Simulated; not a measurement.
# CH₅FOSi, SMILES O[SiH2]CF: vertical energies of changing the electron count

Computed with the DFT code, driven from Python.

The cells in order, each with its output:

**Cell 1**
```python
from dataclasses import dataclass

import dft as az
```

**Cell 2**
```python
@dataclass
class Options:
    basis_set: str = 'def2-SVPD'
    xc: str = 'pbe'
```

**Cell 3**
```python
settings = Options()


def total_energy(molecule, charge=0, unpaired=0):
    calc = (
        molecule.calculation()
        .basis(gaussian=settings.basis_set)
        .functional(settings.xc)
    )
    if charge:
        calc = calc.charge(charge)
    if unpaired:
        calc = calc.spin('collinear', total=unpaired)
    return calc.run(threads=1).report['free_energy_ev']
```

**Cell 4**
```python
GEOMETRY = '''
O    -1.18690    0.28730    1.40130
Si   -0.40690    0.66890   -0.01200
C     0.55550   -0.74830   -0.66680
F     1.48110   -1.19810    0.33410
H    -0.68980   -0.00550    2.10560
H    -1.38290    1.12990   -1.03500
H     0.50600    1.83040    0.28240
H    -0.01020   -1.56540   -0.97000
H     1.22260   -0.44550   -1.45660
'''
```

**Cell 5**
```python
molecule = az.Crystal.molecule()
for line in GEOMETRY.strip().splitlines():
    symbol, *xyz = line.split()
    molecule = molecule.atom(symbol, [float(v) for v in xyz])
```

**Cell 6**
```python
# delta-SCF style differences, no relaxation
parent = total_energy(molecule, 0, 0)
cation = total_energy(molecule, 1, 1)
print(f'E(N)   = {parent:.5f} eV')
print(f'E(N-1) = {cation:.5f} eV  (1 unpaired)')
print(f'vertical ionisation energy {cation - parent:.3f} eV')
anion = total_energy(molecule, -1, 1)
print(f'E(N+1) = {anion:.5f} eV  (1 unpaired)')
print(f'vertical electron affinity {parent - anion:.3f} eV' + ('' if anion < parent else ' (unbound in this basis)'))
print(f'fundamental gap IP - EA = {cation + anion - 2 * parent:.3f} eV')
```
Output:
```text
E(N)   = -13743.59247 eV
E(N-1) = -13733.17119 eV  (1 unpaired)
vertical ionisation energy 10.421 eV
E(N+1) = -13742.43171 eV  (1 unpaired)
vertical electron affinity -1.161 eV (unbound in this basis)
fundamental gap IP - EA = 11.582 eV
```

At this unrelaxed geometry removing an electron costs 10.42 eV and an added one is unbound in this basis (by 1.16 eV).

Notes:
- Total energies depend on the basis set; only differences at equal settings carry meaning.
- The geometry is a force-field or estimated start, not a minimum of this method, and the basis set is short of its limit. All parts are taken at fixed geometry, without zero-point energy. At an unrelaxed start these energies can be a whole eV from those at the minimum, and a small affinity can change sign.
- A negative electron affinity means that the anion is unbound here; its size hangs on the basis and tends to about zero as the basis grows, and so does its part in any gap built on it.
- It ran for 20 s on 1 thread of AMD EPYC 7B13 (Zen 3) (shared host), peak memory 0.38 GiB.
